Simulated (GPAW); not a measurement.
Here is a GPAW 26.7.0 calculation.

The input run.py:

```python
from ase import Atoms
from ase.calculators.mixing import SumCalculator
from ase.filters import FrechetCellFilter
from ase.io import write
from ase.optimize import BFGS
from dftd3.ase import DFTD3
from gpaw import GPAW, PW, setup_paths

setup_paths.insert(0, '.')

atoms = Atoms(['Si', 'Se'],
              cell=[[3.5951980377, 0.0, 0.0],
                    [-1.7975990189, 3.1135328323, 0.0],
                    [0.0, 0.0, 3.59873]],
              scaled_positions=[[0.66667, 0.33333, 0.5],
                                [0.0000033333, -0.0000033333, 0.0]],
              pbc=True)

calc = GPAW(mode=PW(600),
            xc='BLYP',
            kpts={'size': (7, 7, 6), 'gamma': True},
            occupations={'name': 'fermi-dirac', 'width': 0.05},
            nbands=13,
            convergence={'density': 1e-05, 'forces': 0.0001},
            eigensolver='davidson',
            maxiter=150,
            txt='gpaw.txt')
atoms.calc = SumCalculator([calc, DFTD3(method='blyp', damping='d3op')])
opt = BFGS(FrechetCellFilter(atoms), trajectory='relax.traj', logfile='-')
done = opt.run(fmax=0.02, steps=60)
calc.write('gs.gpw')
write('result.traj', atoms)
print('Converged:', done)
print('Cell:', atoms.cell.cellpar().round(4))
print('Volume:', round(atoms.get_volume(), 4))
print(atoms.get_scaled_positions().round(5))
```

Potentials or basis: PAW data sets generated in the run's folder for this functional, pw.

The run is started by

```console
$ gpaw-setup -f BLYP Se Si
$ OMP_NUM_THREADS=1 python run.py
```

Problem. What does it give for the relaxed cell?

Solution. a = 3.767 Å, b = 3.767 Å, c = 3.717 Å, α = 90.00°, β = 90.00°, γ = 120.00°.

Problem. Estimate the band gap on the k mesh.

Solution. None (metal or under the smearing width).

Problem. Predict the space group after relaxing (to 0.05 Å).

Solution. P-6m2 (No. 187).

Problem. What does it give for the relaxed volume?

Solution. 22.84 Å³/atom.

Final structure:
```
Si Se
1.0
     3.76721    0.00000    0.00000
    -1.88360    3.26250    0.00000
     0.00000    0.00000    3.71665
Si Se
1 1
Direct
  0.66667 0.33333 0.50000
  0.00000 0.00000 0.00000
```

Caveat: the real-space grid changes only in steps as the cell moves; pairwise dispersion overbinds metals, which lowers pressure and volume.

Cost: the GPAW run behind this (2 atoms in its input) needed 83 s on one thread of AMD EPYC 9R45 (Zen 5). The host was shared, so the time is rough.
